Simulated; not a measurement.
# Boron, beta-Sn type under r²SCAN: from relaxation to bulk modulus, part 2 of 2

Aim: take boron in the beta-Sn type structure, relax it, solve it on a dense k-mesh, switch on spin-orbit coupling, then scale the cell to 7 volumes from 88 to 112 % of the relaxed one and try a fit of the equation of state. The k-meshes are 17×17×12 for the relaxation; 32×32×18 for the dense run; 19×19×11 for spin-orbit coupling; 22×22×12 for the volumes.

DFT, r2SCAN, plane waves (500 eV) with PAW, scalar-relativistic.

## (4) Spin-orbit coupling switched on

input.yaml reads:

```yaml
crystal:
  lattice:
    - [-2.6400949169, 2.8240206603, 0.7980304861]
    - [2.8240206603, -2.6400949169, 0.7980304861]
    - [2.0007925767, 2.0007925767, -0.4611701503]
  atoms:
    - { symbol: B, position: [0.0691860759, 0.9308139241, 0.0] }
    - { symbol: B, position: [0.6808139241, 0.3191860759, 0.5] }
hamiltonian:
  xc: r2scan
  pseudopotentials:
    kind: paw_fr
    paw:
      B: "pseudopotentials/B.paw"
basis:
  ecutwfc: 500
  fft_grid_basis: typed
kpoints:
  mp_grid: { grid: [19, 19, 11], shift: [0, 0, 0] }
magnetization:
  noncollinear: true
  spin_orbit: true
scf:
  occupations: { method: fermi_dirac, width: 0.1 }
```

Command:

```console
> dft run input.yaml --threads 1 --pin off --max-ram 3584MiB --backend cpu --events-out ev --progress --plain --runs-dir out
```

The log of the run, shortened:

```text
Warning: 4 symmetry operations that the atoms keep within the bar at which the run's group was sought (crystal.symmetry.tolerance 1.0e-5, or twice it) were not taken beside the 4 unitary ones that the detection took (of a slab, those that keep its plane). If the more symmetric cell is [...]
Pseudopotentials: kind: paw_fr
Pseudopotential: B, paw_fr, valence charge 3, recommended cutoff 500 eV (meta_gga), <dir>
Functional definition: r2SCAN
[...]
SCF converged after 7 iterations
Magnetization: |M| = 0.0000 μB,  M = (+0.0000, +0.0000, +0.0000) μB
Absolute magnetization: 0.0000 μB (∫|m|)
  site 0: m = (+0.0000, +0.0000, +0.0000) μB, |m| = 0.0000 μB  (R = 0.67 Å)
  site 1: m = (+0.0000, +0.0000, +0.0000) μB, |m| = 0.0000 μB  (R = 0.67 Å)
Free energy (F): -312.123548 eV
[...]
E sigma→0 (E₀):  -312.117353 eV
Entropy (-TS):   -0.012391 eV (-6.195 meV/atom)
Fermi energy:    7.132094 eV
[...]
```

It took 87 s on 1 thread of Intel Xeon Platinum 8259CL at 2.50GHz (Skylake/Cascade Lake), shared host; peak memory 1 GiB.

With and without spin-orbit coupling:

|  | scalar-relativistic | with spin-orbit coupling |
| --- | --- | --- |
| k-mesh | 32×32×18 | 19×19×11 |
| gap on the mesh | none (levels filled in part) | none (levels filled in part) |

The meshes differ, so small differences between the columns need not come from spin-orbit coupling.

## (5) At 88 % of the relaxed volume

input.yaml reads:

```yaml
crystal:
  lattice:
    - [-2.5299606419, 2.7062137337, 0.7647398236]
    - [2.7062137337, -2.5299606419, 0.7647398236]
    - [1.9173274564, 1.9173274564, -0.4419319631]
  atoms:
    - { symbol: B, position: [0.0691860759, 0.9308139241, 0.0] }
    - { symbol: B, position: [0.6808139241, 0.3191860759, 0.5] }
hamiltonian:
  xc: r2scan
  pseudopotentials:
    kind: paw
    paw:
      B: "pseudopotentials/B.paw"
basis:
  ecutwfc: 500
  fft_grid_basis: typed
kpoints:
  mp_grid: { grid: [22, 22, 12], shift: [0, 0, 0] }
magnetization:
  spin_polarized: false
scf:
  occupations: { method: fermi_dirac, width: 0.1 }
  lower_state_search: "off"
output:
  stress: true
```

Command:

```console
> dft run input.yaml --threads 1 --pin off --max-ram 3584MiB --backend cpu --events-out ev --progress --plain --runs-dir out
```

The log of the run, shortened:

```text
Warning: 4 symmetry operations that the atoms keep within the bar at which the run's group was sought (crystal.symmetry.tolerance 1.0e-5, or twice it) were not taken beside the 4 unitary ones that the detection took (of a slab, those that keep its plane). If the more symmetric cell is [...]
Pseudopotentials: kind: paw
Pseudopotential: B, paw, valence charge 3, recommended cutoff 500 eV (meta_gga), <dir>
Functional definition: r2SCAN
[...]
Crystal: 2 atoms, lattice volume = 15.763 Å³
[...]
SCF iter   6: F=-311.959657 eV  HF=-311.959657 eV  |F-HF|=3.24e-9  |Δ(HF+E_count)|=   9.22e-8  Δρ=1.13e-5  dr2=9.67e-9  dr2_τ=1.93e-10  ethr=1.67e-9  ⟨swp⟩=4.2  Hψ=29688  notcnv=0
[...]
SCF converged after 6 iterations
Free energy (F): -311.959657 eV
[...]
E sigma→0 (E₀):  -311.955372 eV
Entropy (-TS):   -0.008571 eV (-4.285 meV/atom)
Fermi energy:    8.419889 eV
[...]
--- Stress (GPa, compression-positive) ---
       16.200832       8.805789       3.652515
        8.805789      16.200832       3.652515
        3.652515       3.652515      55.834300
  P = ⅓ Tr σ = 29.4120 GPa (294.120 kbar)
```

Run time: 32 s. Hardware: 1 thread of Intel Xeon Platinum 8259CL at 2.50GHz (Skylake/Cascade Lake), shared host; peak memory 0.79 GiB.

## (6) At 92 % of the relaxed volume

input.yaml, as its differences from that of step 5:

```diff
@@ -2,5 +2,5 @@
   lattice:
-    - [-2.5299606419, 2.7062137337, 0.7647398236]
-    - [2.7062137337, -2.5299606419, 0.7647398236]
-    - [1.9173274564, 1.9173274564, -0.4419319631]
+    - [-2.5677268163, 2.7466109392, 0.7761555338]
+    - [2.7466109392, -2.5677268163, 0.7761555338]
+    - [1.9459485037, 1.9459485037, -0.4485289351]
   atoms:
```

Command:

```console
> dft run input.yaml --threads 1 --pin off --max-ram 3584MiB --backend cpu --events-out ev --progress --plain --runs-dir out
```

The log of the run, shortened:

```text
Warning: 4 symmetry operations that the atoms keep within the bar at which the run's group was sought (crystal.symmetry.tolerance 1.0e-5, or twice it) were not taken beside the 4 unitary ones that the detection took (of a slab, those that keep its plane). If the more symmetric cell is [...]
Pseudopotentials: kind: paw
Pseudopotential: B, paw, valence charge 3, recommended cutoff 500 eV (meta_gga), <dir>
Functional definition: r2SCAN
[...]
Crystal: 2 atoms, lattice volume = 16.480 Å³
[...]
SCF iter   6: F=-312.064443 eV  HF=-312.064443 eV  |F-HF|=3.62e-9  |Δ(HF+E_count)|=   9.60e-8  Δρ=1.24e-5  dr2=1.28e-8  dr2_τ=2.25e-10  ethr=1.67e-9  ⟨swp⟩=4.3  Hψ=29920  notcnv=0
[...]
SCF converged after 6 iterations
Free energy (F): -312.064443 eV
[...]
E sigma→0 (E₀):  -312.059948 eV
Entropy (-TS):   -0.008992 eV (-4.496 meV/atom)
Fermi energy:    7.952375 eV
[...]
--- Stress (GPa, compression-positive) ---
        9.770673       5.055035       2.258324
        5.055035       9.770673       2.258324
        2.258324       2.258324      33.878623
  P = ⅓ Tr σ = 17.8067 GPa (178.067 kbar)
```

Run time: 38 s. Hardware: 1 thread of Intel Xeon Platinum 8259CL at 2.50GHz (Skylake/Cascade Lake), shared host; peak memory 0.8 GiB.

## (7) At 96 % of the relaxed volume

input.yaml, as its differences from that of step 6:

```diff
@@ -2,5 +2,5 @@
   lattice:
-    - [-2.5677268163, 2.7466109392, 0.7761555338]
-    - [2.7466109392, -2.5677268163, 0.7761555338]
-    - [1.9459485037, 1.9459485037, -0.4485289351]
+    - [-2.6044135846, 2.7858535402, 0.7872449682]
+    - [2.7858535402, -2.6044135846, 0.7872449682]
+    - [1.9737515244, 1.9737515244, -0.4549373572]
   atoms:
```

Command:

```console
> dft run input.yaml --threads 1 --pin off --max-ram 3584MiB --backend cpu --events-out ev --progress --plain --runs-dir out
```

The log of the run, shortened:

```text
Warning: 4 symmetry operations that the atoms keep within the bar at which the run's group was sought (crystal.symmetry.tolerance 1.0e-5, or twice it) were not taken beside the 4 unitary ones that the detection took (of a slab, those that keep its plane). If the more symmetric cell is [...]
Pseudopotentials: kind: paw
Pseudopotential: B, paw, valence charge 3, recommended cutoff 500 eV (meta_gga), <dir>
Functional definition: r2SCAN
[...]
Crystal: 2 atoms, lattice volume = 17.196 Å³
[...]
SCF iter   6: F=-312.121780 eV  HF=-312.121780 eV  |F-HF|=4.06e-9  |Δ(HF+E_count)|=   9.81e-8  Δρ=1.32e-5  dr2=1.59e-8  dr2_τ=2.49e-10  ethr=1.67e-9  ⟨swp⟩=4.3  Hψ=30033  notcnv=0
[...]
SCF converged after 6 iterations
Free energy (F): -312.121780 eV
[...]
E sigma→0 (E₀):  -312.117059 eV
Entropy (-TS):   -0.009442 eV (-4.721 meV/atom)
Fermi energy:    7.518498 eV
[...]
--- Stress (GPa, compression-positive) ---
        4.502310       1.963803       1.057678
        1.963803       4.502310       1.057678
        1.057678       1.057678      15.378928
  P = ⅓ Tr σ = 8.1278 GPa (81.278 kbar)
```

Run time: 38 s. Hardware: 1 thread of Intel Xeon Platinum 8259CL at 2.50GHz (Skylake/Cascade Lake), shared host; peak memory 0.82 GiB.

## (8) At 100 % of the relaxed volume

input.yaml, as its differences from that of step 7:

```diff
@@ -2,5 +2,5 @@
   lattice:
-    - [-2.6044135846, 2.7858535402, 0.7872449682]
-    - [2.7858535402, -2.6044135846, 0.7872449682]
-    - [1.9737515244, 1.9737515244, -0.4549373572]
+    - [-2.6400949169, 2.8240206603, 0.7980304861]
+    - [2.8240206603, -2.6400949169, 0.7980304861]
+    - [2.0007925767, 2.0007925767, -0.4611701503]
   atoms:
@@ -26 +26,5 @@
   stress: true
+  write_density: true
+  write_potential: true
+  elf: true
+  volumetric_format: npy
```

Command:

```console
> dft run input.yaml --threads 1 --pin off --max-ram 3584MiB --backend cpu --events-out ev --progress --plain --runs-dir out
```

The log of the run, shortened:

```text
Warning: 4 symmetry operations that the atoms keep within the bar at which the run's group was sought (crystal.symmetry.tolerance 1.0e-5, or twice it) were not taken beside the 4 unitary ones that the detection took (of a slab, those that keep its plane). If the more symmetric cell is [...]
Pseudopotentials: kind: paw
Pseudopotential: B, paw, valence charge 3, recommended cutoff 500 eV (meta_gga), <dir>
Functional definition: r2SCAN
[...]
Crystal: 2 atoms, lattice volume = 17.913 Å³
[...]
SCF converged after 6 iterations
Free energy (F): -312.139491 eV
[...]
E sigma→0 (E₀):  -312.134537 eV
Entropy (-TS):   -0.009908 eV (-4.954 meV/atom)
Fermi energy:    7.114686 eV
[...]
--- Stress (GPa, compression-positive) ---
        0.177269      -0.586687       0.021315
       -0.586687       0.177269       0.021315
        0.021315       0.021315      -0.249205
  P = ⅓ Tr σ = 0.0351 GPa (0.351 kbar)
--- Band table (eV; the first three rows and the last of 1531) ---
  k-point 0: bands = ["-10.0694", "0.8846", "1.5034", "4.5238", "10.1931", "15.8481", "19.7066"]
[...]
```

Run time: 57 s. Hardware: 1 thread of Intel Xeon Platinum 8259CL at 2.50GHz (Skylake/Cascade Lake), shared host; peak memory 0.82 GiB.

Axes a, b and c in the maps are those of this run's conventional cell (a, b, c = 1.617, 7.727, 2.867 Å).

Density in a lattice plane of the grid's cell (edges 7.73 and 2.87 Å, at 0.500 of the third edge), which holds B.

Values in e/Å³, 6 rows by 12 columns:
```
0.41 0.76 0.50 0.18 0.06 0.10 0.41 0.67 0.51 0.18 0.06 0.10
0.18 0.51 0.67 0.41 0.10 0.06 0.18 0.50 0.76 0.41 0.10 0.06
0.10 0.40 0.28 0.57 0.13 0.04 0.10 0.40 0.98 0.60 0.13 0.04
0.18 0.51 0.67 0.41 0.10 0.06 0.18 0.50 0.76 0.41 0.10 0.06
0.41 0.76 0.50 0.18 0.06 0.10 0.41 0.67 0.51 0.18 0.06 0.10
0.60 0.98 0.40 0.10 0.04 0.13 0.57 0.28 0.40 0.10 0.04 0.13
```
Columns run along the first of these edges and rows up along the second, over one cell in 12 and 6 even steps from the bottom left corner. Atoms in the plane (fractional): B at (0.57, 0.00), B at (0.18, 0.50).

ELF in the same plane.

Ten even steps from '0' (0.00) to '9' (0.91):
```
998864210046511454310048
778765441014456787752025
345412564001246889984001
123000475100125799996100
345412564001246889984001
778765441014456787752025
998864210046511454310048
999752100157400032100169
```
Columns run along the first of these edges and rows up along the second, over one cell in 24 and 8 even steps from the bottom left corner. Atoms in the plane (fractional): B at (0.57, 0.00), B at (0.18, 0.50).

Both are smooth fields of the valence electrons: close to the nuclei they are not physical.

Maxima of ELF outside the ion cores: 0.91 between the atoms, 0.9 Å from B.

## (9) At 104 % of the relaxed volume

input.yaml, as its differences from that of step 8:

```diff
@@ -2,5 +2,5 @@
   lattice:
-    - [-2.6400949169, 2.8240206603, 0.7980304861]
-    - [2.8240206603, -2.6400949169, 0.7980304861]
-    - [2.0007925767, 2.0007925767, -0.4611701503]
+    - [-2.674836992, 2.8611830885, 0.8085320916]
+    - [2.8611830885, -2.674836992, 0.8085320916]
+    - [2.0271218142, 2.0271218142, -0.4672388745]
   atoms:
```

Command:

```console
> dft run input.yaml --threads 1 --pin off --max-ram 3584MiB --backend cpu --events-out ev --progress --plain --runs-dir out
```

The log of the run, shortened:

```text
Warning: 4 symmetry operations that the atoms keep within the bar at which the run's group was sought (crystal.symmetry.tolerance 1.0e-5, or twice it) were not taken beside the 4 unitary ones that the detection took (of a slab, those that keep its plane). If the more symmetric cell is [...]
Pseudopotentials: kind: paw
Pseudopotential: B, paw, valence charge 3, recommended cutoff 500 eV (meta_gga), <dir>
Functional definition: r2SCAN
[...]
Crystal: 2 atoms, lattice volume = 18.629 Å³
[...]
SCF converged after 6 iterations
Free energy (F): -312.124040 eV
[...]
E sigma→0 (E₀):  -312.118851 eV
Entropy (-TS):   -0.010378 eV (-5.189 meV/atom)
Fermi energy:    6.737870 eV
[...]
--- Stress (GPa, compression-positive) ---
       -3.377201      -2.691734      -0.874816
       -2.691734      -3.377201      -0.874816
       -0.874816      -0.874816     -13.476912
  P = ⅓ Tr σ = -6.7438 GPa (-67.438 kbar)
--- Band table (eV; the first three rows and the last of 1531) ---
  k-point 0: bands = ["-10.1525", "0.5932", "1.2530", "4.2699", "9.5830", "15.2191", "18.9638"]
[...]
```

Wall time 60 s (1 thread of Intel Xeon Platinum 8259CL at 2.50GHz (Skylake/Cascade Lake), shared host); peak memory 0.83 GiB.

## (10) At 108 % of the relaxed volume

input.yaml, as its differences from that of step 9:

```diff
@@ -2,5 +2,5 @@
   lattice:
-    - [-2.674836992, 2.8611830885, 0.8085320916]
-    - [2.8611830885, -2.674836992, 0.8085320916]
-    - [2.0271218142, 2.0271218142, -0.4672388745]
+    - [-2.7086992829, 2.8974044412, 0.8187677616]
+    - [2.8974044412, -2.7086992829, 0.8187677616]
+    - [2.0527843083, 2.0527843083, -0.4731539186]
   atoms:
```

Command:

```console
> dft run input.yaml --threads 1 --pin off --max-ram 3584MiB --backend cpu --events-out ev --progress --plain --runs-dir out
```

The log of the run, shortened:

```text
Warning: 4 symmetry operations that the atoms keep within the bar at which the run's group was sought (crystal.symmetry.tolerance 1.0e-5, or twice it) were not taken beside the 4 unitary ones that the detection took (of a slab, those that keep its plane). If the more symmetric cell is [...]
Pseudopotentials: kind: paw
Pseudopotential: B, paw, valence charge 3, recommended cutoff 500 eV (meta_gga), <dir>
Functional definition: r2SCAN
[...]
Crystal: 2 atoms, lattice volume = 19.346 Å³
[...]
SCF converged after 6 iterations
Free energy (F): -312.080794 eV
[...]
E sigma→0 (E₀):  -312.075373 eV
Entropy (-TS):   -0.010840 eV (-5.420 meV/atom)
Fermi energy:    6.385400 eV
[...]
--- Stress (GPa, compression-positive) ---
       -6.299049      -4.428528      -1.650583
       -4.428528      -6.299049      -1.650583
       -1.650583      -1.650583     -24.687182
  P = ⅓ Tr σ = -12.4284 GPa (-124.284 kbar)
--- Band table (eV; the first three rows and the last of 1531) ---
  k-point 0: bands = ["-10.2250", "0.3179", "1.0208", "4.0318", "9.0182", "14.6301", "18.2714"]
[...]
```

Wall time 63 s (1 thread of Intel Xeon Platinum 8259CL at 2.50GHz (Skylake/Cascade Lake), shared host); peak memory 0.84 GiB.

## (11) At 112 % of the relaxed volume

input.yaml, as its differences from that of step 10:

```diff
@@ -2,5 +2,5 @@
   lattice:
-    - [-2.7086992829, 2.8974044412, 0.8187677616]
-    - [2.8974044412, -2.7086992829, 0.8187677616]
-    - [2.0527843083, 2.0527843083, -0.4731539186]
+    - [-2.7417354569, 2.9327421244, 0.8287537185]
+    - [2.9327421244, -2.7417354569, 0.8287537185]
+    - [2.0778207308, 2.0778207308, -0.478924657]
   atoms:
@@ -26,5 +26 @@
   stress: true
-  write_density: true
-  write_potential: true
-  elf: true
-  volumetric_format: npy
```

Command:

```console
> dft run input.yaml --threads 1 --pin off --max-ram 3584MiB --backend cpu --events-out ev --progress --plain --runs-dir out
```

The log of the run, shortened:

```text
Warning: 4 symmetry operations that the atoms keep within the bar at which the run's group was sought (crystal.symmetry.tolerance 1.0e-5, or twice it) were not taken beside the 4 unitary ones that the detection took (of a slab, those that keep its plane). If the more symmetric cell is [...]
Pseudopotentials: kind: paw
Pseudopotential: B, paw, valence charge 3, recommended cutoff 500 eV (meta_gga), <dir>
Functional definition: r2SCAN
[...]
Crystal: 2 atoms, lattice volume = 20.062 Å³
[...]
SCF iter   6: F=-312.014233 eV  HF=-312.014233 eV  |F-HF|=5.48e-9  |Δ(HF+E_count)|=   1.25e-7  Δρ=1.35e-5  dr2=2.21e-8  dr2_τ=2.42e-10  ethr=1.67e-9  ⟨swp⟩=4.3  Hψ=30198  notcnv=0
[...]
SCF converged after 6 iterations
Free energy (F): -312.014233 eV
[...]
E sigma→0 (E₀):  -312.008590 eV
Entropy (-TS):   -0.011286 eV (-5.643 meV/atom)
Fermi energy:    6.054961 eV
[...]
--- Stress (GPa, compression-positive) ---
       -8.698969      -5.859901      -2.322592
       -5.859901      -8.698969      -2.322592
       -2.322592      -2.322592     -34.193776
  P = ⅓ Tr σ = -17.1972 GPa (-171.972 kbar)
```

Run time: 43 s. Hardware: 1 thread of Intel Xeon Platinum 8259CL at 2.50GHz (Skylake/Cascade Lake), shared host; peak memory 0.86 GiB.

## (12) The equation of state

The cell was scaled evenly, with its shape and the fractional positions fixed.

| V (Å³/atom) | E − E₀ (meV/atom) | P from the stress (GPa) | P from the fit (GPa) |
| --- | --- | --- | --- |
| 7.882 | 89.6 | 29.41 | 29.36 |
| 8.240 | 37.3 | 17.81 | 17.76 |
| 8.598 | 8.7 | 8.13 | 8.08 |
| 8.956 | 0.0 | 0.04 | -0.02 |
| 9.315 | 7.8 | -6.74 | -6.80 |
| 9.673 | 29.6 | -12.43 | -12.48 |
| 10.031 | 63.0 | -17.20 | -17.25 |

Fit (Birch-Murnaghan, third order): V₀ = 8.955 Å³/atom, B₀ = 185 GPa, B₀′ = 3.4, largest residual 0.01 meV/atom.

Fit and stress differ a little: one follows E(σ → 0), the other the smeared free energy.

## (13) Summary of results

The summary covers parts 1 to 2.

| quantity | value |
| --- | --- |
| space group (spins left aside) | Cmcm (No. 63) |
| conventional cell | a = 1.617 Å, b = 7.727 Å, c = 2.867 Å |
| volume | 8.956 Å³/atom |
| shortest distance | 1.617 Å |
| gap on the mesh | none (levels filled in part) |
| relative to alpha-rhombohedral (B12) | +487 meV/atom |
| V₀, B₀, B₀′ | 8.955 Å³/atom, 185 GPa, 3.4 |

**Reading.** From the guessed start the volume grew by 30.1 % in 22 steps. The cell has left its prototype: it ends as Cmcm. What follows belongs to that structure, not to the type named at the start. The mesh has less symmetry than the lattice, which may have let the distortion in. It lies 487 meV/atom above the element's reference form at the same level (alpha-rhombohedral (B12), from a run of its own), so it is far from stable. No gap shows: it is a metal or semimetal at this level. The total energy of the spin-orbit run (on a coarser mesh) lies +8 meV/atom from the scalar one; mesh and treatment of the core enter this figure, so it is no spin-orbit energy. B₀ comes out at 185 GPa; letting shape and positions relax at each volume could only lower it.
